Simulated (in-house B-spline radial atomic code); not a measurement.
# Sr¹⁰⁺: density, ELF and screening along the radius

Aim: the shell structure of Sr¹⁰⁺ in the radial density, the electron localisation function and the screened nuclear charge, under several settings.

The numbers are computed with in-house B-spline radial atomic code version 1 (several methods, spin-polarised, as named in each step; spherical all-electron atom at the radial basis limit), except any that are marked as measured or tabulated.

### 1 What is computed

| Quantity | Value |
| --- | --- |
| element | strontium (Z = 38) |
| charge | +10 |
| electrons | 28 |
| configuration | [Ar] 3d10 |
| nucleus | point (non-relativistic runs) or finite (X2C runs) |

The outer shells:

[Ar] 3d10
```
[Ar] core
3d [↑↓][↑↓][↑↓][↑↓][↑↓]
```

Where spins are not typed, each open shell is filled with up spins first.

### 2 M06-L, non-rel.

Settings of the run:

```ini
Z = 38
electrons = 28.0
configuration = [Ar] 3d10
hamiltonian = nr
method = m06l
spin_polarised = True
```

Started as:

```sh
$ python run_scf.py task.json out
```

The settings of every run stand in task.json; they run in order.

Main fields of the result record, rounded:

```text
{
  "status": "converged",
  "scf [iteration, energy, orbital gradient]": [
    [1, -3102.87523989, 0.145],
    [2, -3102.8964221, 0.00376],
    [3, -3102.89649057, 0.00178],
    [4, -3102.8965023, 0.000863],
    [5, -3102.8965057, 5.98e-05],
    [6, -3102.89650574, 1.72e-05],
    [7, -3102.89650574, 6.71e-06],
    [8, -3102.89650574, 1.48e-06],
    [9, -3102.89650574, 4.19e-07],
    [10, -3102.89650574, 4.06e-07],
    [11, -3102.89650574, 8.83e-07],
    [12, -3102.89650574, 5.5e-07],
    [13, -3102.89650574, 4.79e-07],
    [14, -3102.89650574, 4.26e-07],
    [15, -3102.89650574, 4.41e-07],
    [16, -3102.89650574, 4.45e-07],
    [17, -3102.89650574, 3.99e-07],
    [18, -3102.89650574, 7.17e-07],
    [19, -3102.89650574, 4.99e-08]
  ],
  "energy [hartree]": {"total": -3102.89650574, "kinetic": 3101.50710362, "nuclear": -7209.46511101, "coulomb": 1103.85389478, "xc": -98.792393127},
  "orbitals [hartree, bohr; up spins, the down spins are equal]": [
    ["name", "occ", "eps", "<r>", "<r^2>", "<1/r>", "r_max", "density_at_nucleus", "spin_orbit_zeta"],
    ["1s up", 1.0, -581.80727, 0.040182, 0.0021622, 37.493, 0.026587, 16975.0, "-"],
    ["2s up", 1.0, -83.862992, 0.17656, 0.036687, 8.4063, 0.14897, 1700.4, "-"],
    ["2p up", 3.0, -76.854598, 0.15215, 0.028243, 8.363, 0.11806, "-", 1.5898],
    ["3s up", 1.0, -18.544467, 0.49708, 0.28248, 2.8604, 0.44427, 287.46, "-"],
    ["3p up", 3.0, -15.932882, 0.49652, 0.28615, 2.752, 0.43419, "-", 0.24523],
    ["3d up", 5.0, -11.273384, 0.48383, 0.2812, 2.5513, 0.3759, "-", 0.027492]
  ],
  "sum_r [bohr^k]": {"-1": 189.7228, "1": 10.15801, "2": 5.341054},
  "density_at_nucleus [bohr^-3]": 37925.29,
  "spin_density_at_nucleus [bohr^-3]": 0.0,
  "mass_velocity [hartree]": -163.945,
  "darwin [hartree]": 120.5489,
  "radius_at_0.001 [bohr]": 1.61,
  "radius_enclosing_fraction [bohr]": {"0.5": 0.3395, "0.9": 0.6885, "0.99": 1.037},
  "slater [hartree]": {
    "F0(3p up,3p up)": 1.8141,
    "F2(3p up,3p up)": 0.9177,
    "F0(3p up,3p down)": 1.8141,
    "F2(3p up,3p down)": 0.9177,
    "F0(3p up,3d up)": 1.8355,
    "F2(3p up,3d up)": 0.89062,
    "G1(3p up,3d up)": 1.0508,
    "G3(3p up,3d up)": 0.66434,
    "F0(3p up,3d down)": 1.8355,
    "F2(3p up,3d down)": 0.89062,
    "F0(3p down,3p down)": 1.8141,
    "F2(3p down,3p down)": 0.9177,
    "F0(3p down,3d up)": 1.8355,
    "F2(3p down,3d up)": 0.89062,
    "F0(3p down,3d down)": 1.8355,
    "F2(3p down,3d down)": 0.89062,
    "G1(3p down,3d down)": 1.0508,
    "G3(3p down,3d down)": 0.66434,
    "F0(3d up,3d up)": 1.8816,
    "F2(3d up,3d up)": 0.92344,
    "F4(3d up,3d up)": 0.5859,
    "F0(3d up,3d down)": 1.8816,
    "F2(3d up,3d down)": 0.92344,
    "F4(3d up,3d down)": 0.5859,
    "F0(3d down,3d down)": 1.8816,
    "F2(3d down,3d down)": 0.92344,
    "F4(3d down,3d down)": 0.5859
  }
}
```

It took 0.44 s on 1 thread, shared host.

radius_at_0.001 is where the density falls to 0.001 electrons per bohr³. Meta-GGA runs start from a PBE run whose iterations are not counted.

Fields along the radius, from the same record (one point in 2):

| r (bohr) | 4πr²n (1/bohr) | ELF | screened charge r·V (e) | reduced gradient s |
| --- | --- | --- | --- | --- |
| 0.00417 | 6.045 | 0.9995 | 37.21 | 0.4038 |
| 0.00588 | 10.56 | 0.9993 | 36.90 | 0.4215 |
| 0.00830 | 17.53 | 0.9988 | 36.46 | 0.4478 |
| 0.0117 | 26.95 | 0.9975 | 35.86 | 0.4867 |
| 0.0166 | 37.57 | 0.9932 | 35.05 | 0.5442 |
| 0.0234 | 45.28 | 0.9738 | 34.02 | 0.6233 |
| 0.0330 | 46.10 | 0.8597 | 32.70 | 0.7183 |
| 0.0466 | 40.89 | 0.4745 | 31.05 | 0.7213 |
| 0.0657 | 39.73 | 0.3031 | 29.00 | 0.4527 |
| 0.0928 | 49.80 | 0.5802 | 26.47 | 0.2846 |
| 0.131 | 56.63 | 0.7763 | 23.56 | 0.4125 |
| 0.185 | 44.02 | 0.5530 | 20.48 | 0.5935 |
| 0.261 | 33.36 | 0.2783 | 17.28 | 0.3607 |
| 0.369 | 39.89 | 0.6511 | 14.04 | 0.2460 |
| 0.520 | 33.78 | 0.7871 | 11.53 | 0.5100 |
| 0.735 | 13.01 | 0.5923 | 10.32 | 1.063 |
| 1.04 | 1.943 | 0.1142 | 10.03 | 2.729 |
| 1.46 | 0.09524 | 0.002607 | 10.00 | 9.040 |

### 3 SCAN, non-rel.

Settings of the run:

```ini
Z = 38
electrons = 28.0
configuration = [Ar] 3d10
hamiltonian = nr
method = scan,scan
spin_polarised = True
```

From the record:

```text
{
  "status": "converged",
  "scf [iteration, energy, orbital gradient]": [
    [1, -3103.07402418, 0.122],
    [2, -3103.07954013, 0.00231],
    [3, -3103.07959961, 0.000738],
    [4, -3103.07960183, 0.000299],
    [5, -3103.07960202, 4.81e-05],
    [6, -3103.07960203, 2.45e-05],
    [7, -3103.07960204, 8.16e-07],
    [8, -3103.07960204, 1.11e-08]
  ],
  "energy [hartree]": {"total": -3103.07960204, "kinetic": 3101.74119743, "nuclear": -7209.68992007, "coulomb": 1103.80962088, "xc": -98.940500287},
  "orbitals [hartree, bohr; up spins, the down spins are equal]": [
    ["name", "occ", "eps", "<r>"],
    ["1s up", 1.0, -581.89762, 0.040189],
    ["2s up", 1.0, -83.798037, 0.17675],
    ["2p up", 3.0, -76.849367, 0.15217],
    ["3s up", 1.0, -18.488899, 0.49859],
    ["3p up", 3.0, -15.905721, 0.49733],
    ["3d up", 5.0, -11.26643, 0.48363]
  ],
  "sum_r [bohr^k]": {"-1": 189.7287, "1": 10.16442, "2": 5.354542}
}
```

Run time: 0.25 s. Hardware: 1 thread, shared host.

The record's radial tables, every 4th point:

| r (bohr) | 4πr²n (1/bohr) | ELF | screened charge r·V (e) | reduced gradient s |
| --- | --- | --- | --- | --- |
| 0.00417 | 6.046 | 0.9995 | 37.21 | 0.4056 |
| 0.00831 | 17.54 | 0.9988 | 36.46 | 0.4487 |
| 0.0166 | 37.56 | 0.9932 | 35.05 | 0.5435 |
| 0.0330 | 46.09 | 0.8596 | 32.70 | 0.7176 |
| 0.0659 | 39.85 | 0.3056 | 28.97 | 0.4495 |
| 0.131 | 56.56 | 0.7752 | 23.56 | 0.4136 |
| 0.262 | 33.55 | 0.2838 | 17.24 | 0.3569 |
| 0.522 | 33.40 | 0.7857 | 11.52 | 0.5151 |
| 1.04 | 1.975 | 0.1183 | 10.03 | 2.657 |

### 4 LDA (VWN5), X2C

Settings of the run:

```ini
Z = 38
electrons = 28.0
configuration = [Ar] 3d10
hamiltonian = x2c
method = lda,vwn
spin_polarised = True
nucleus = fermi
rms_radius = 4.224
mass_number = 88
atomic_mass = 87.905612253
speed_of_light = 137.035999084
```

From the record:

```text
{
  "status": "converged",
  "scf [iteration, energy, orbital gradient]": [
    [1, -3109.11841215, 1.72],
    [2, -3131.11972043, 1.17],
    [3, -3143.38684887, 0.282],
    [4, -3144.17151612, 0.0547],
    [5, -3144.18930743, 0.0349],
    [6, -3144.20220648, 0.00147],
    [7, -3144.20221374, 4.33e-05],
    [8, -3144.20221375, 1.88e-06],
    [9, -3144.20221375, 1.87e-08]
  ],
  "energy [hartree]": {"total": -3144.20221375, "kinetic": 3238.00237599, "nuclear": -7401.64619864, "coulomb": 1115.85077947, "xc": -96.4091705786},
  "orbitals [hartree, bohr; up spins, the down spins are equal]": [
    ["name", "occ", "eps", "<r>"],
    ["1s up", 1.0, -590.8622, 0.038756],
    ["2s up", 1.0, -85.77297, 0.17228],
    ["2p up", 3.0, -77.059532, 0.1502],
    ["3s up", 1.0, -18.686695, 0.48935],
    ["3p up", 3.0, -15.858112, 0.49355],
    ["3d up", 5.0, -11.162451, 0.48509]
  ],
  "sum_r [bohr^k]": {"-1": 197.1389, "1": 10.11413, "2": 5.329025}
}
```

Wall time 0.26 s (1 thread, shared host).

The record's radial tables, every 4th point:

| r (bohr) | 4πr²n (1/bohr) | ELF | screened charge r·V (e) | reduced gradient s |
| --- | --- | --- | --- | --- |
| 0.00416 | 8.092 | 0.9995 | 37.19 | 0.5760 |
| 0.00828 | 20.88 | 0.9988 | 36.41 | 0.5295 |
| 0.0165 | 40.43 | 0.9924 | 35.00 | 0.5849 |
| 0.0329 | 46.28 | 0.8325 | 32.63 | 0.7391 |
| 0.0655 | 40.46 | 0.3121 | 28.93 | 0.4309 |
| 0.130 | 56.86 | 0.7782 | 23.55 | 0.4242 |
| 0.260 | 33.46 | 0.2817 | 17.27 | 0.3502 |
| 0.517 | 33.51 | 0.7836 | 11.56 | 0.5122 |
| 1.03 | 2.132 | 0.1242 | 10.03 | 2.541 |

### 5 PBE, X2C

Settings: those of step 4 with these lines changed.

```diff
@@ -4,3 +4,3 @@
 hamiltonian = x2c
-method = lda,vwn
+method = pbe,pbe
 spin_polarised = True
```

From the record:

```text
{
  "status": "converged",
  "scf [iteration, energy, orbital gradient]": [
    [1, -3112.92540697, 1.72],
    [2, -3135.36926295, 1.13],
    [3, -3147.27297681, 0.274],
    [4, -3148.04360645, 0.0554],
    [5, -3148.06077839, 0.0338],
    [6, -3148.07368211, 0.00128],
    [7, -3148.07369047, 3.44e-05],
    [8, -3148.07369048, 5.27e-07],
    [9, -3148.07369048, 1.21e-08]
  ],
  "energy [hartree]": {"total": -3148.07369048, "kinetic": 3243.22772788, "nuclear": -7407.2326358, "coulomb": 1116.27404547, "xc": -100.342828014},
  "orbitals [hartree, bohr; up spins, the down spins are equal]": [
    ["name", "occ", "eps", "<r>"],
    ["1s up", 1.0, -591.78997, 0.038707],
    ["2s up", 1.0, -85.88132, 0.17204],
    ["2p up", 3.0, -77.087226, 0.1501],
    ["3s up", 1.0, -18.723766, 0.4885],
    ["3p up", 3.0, -15.869889, 0.49309],
    ["3d up", 5.0, -11.152443, 0.48521]
  ],
  "sum_r [bohr^k]": {"-1": 197.2946, "1": 10.10971, "2": 5.323607}
}
```

Run time: 0.28 s. Hardware: 1 thread, shared host.

Fields along the radius, from the same record (one point in 4):

| r (bohr) | 4πr²n (1/bohr) | ELF | screened charge r·V (e) | reduced gradient s |
| --- | --- | --- | --- | --- |
| 0.00416 | 8.123 | 0.9995 | 37.19 | 0.5763 |
| 0.00828 | 20.94 | 0.9988 | 36.41 | 0.5297 |
| 0.0165 | 40.52 | 0.9924 | 35.00 | 0.5852 |
| 0.0328 | 46.34 | 0.8345 | 32.64 | 0.7395 |
| 0.0654 | 40.42 | 0.3111 | 28.93 | 0.4314 |
| 0.130 | 56.92 | 0.7790 | 23.55 | 0.4246 |
| 0.260 | 33.37 | 0.2803 | 17.27 | 0.3492 |
| 0.517 | 33.58 | 0.7840 | 11.56 | 0.5129 |
| 1.03 | 2.119 | 0.1227 | 10.04 | 2.539 |

### 6 Results

| run | total energy (hartree) | highest level (eV) | radius holding 50 / 90 / 99 % (bohr) | radius at n = 0.001 (bohr) | ELF minima on the full grid (bohr) |
| --- | --- | --- | --- | --- | --- |
| M06-L, non-rel. | -3102.8965 | -306.76 | 0.340 / 0.689 / 1.04 | 1.61 | 0.066, 0.26 |
| SCAN, non-rel. | -3103.0796 | -306.58 | 0.339 / 0.690 / 1.04 | 1.61 | 0.066, 0.26 |
| LDA (VWN5), X2C | -3144.2022 | -303.75 | 0.337 / 0.689 / 1.05 | 1.62 | 0.066, 0.26 |
| PBE, X2C | -3148.0737 | -303.47 | 0.337 / 0.688 / 1.05 | 1.62 | 0.065, 0.26 |

In the first run ELF has 2 minima on the grid, which mark the borders between shells. On the record's full grid the screened charge (r times the electrostatic potential) falls from 37.9 near the nucleus to 10.00 at 1.7 bohr; far out it tends to the net charge, 10. The grid is coarse (about 19 % a step), so the places of minima are rough. For X2C runs ELF uses the non-relativistic kinetic energy density, and the fields carry no picture-change correction.
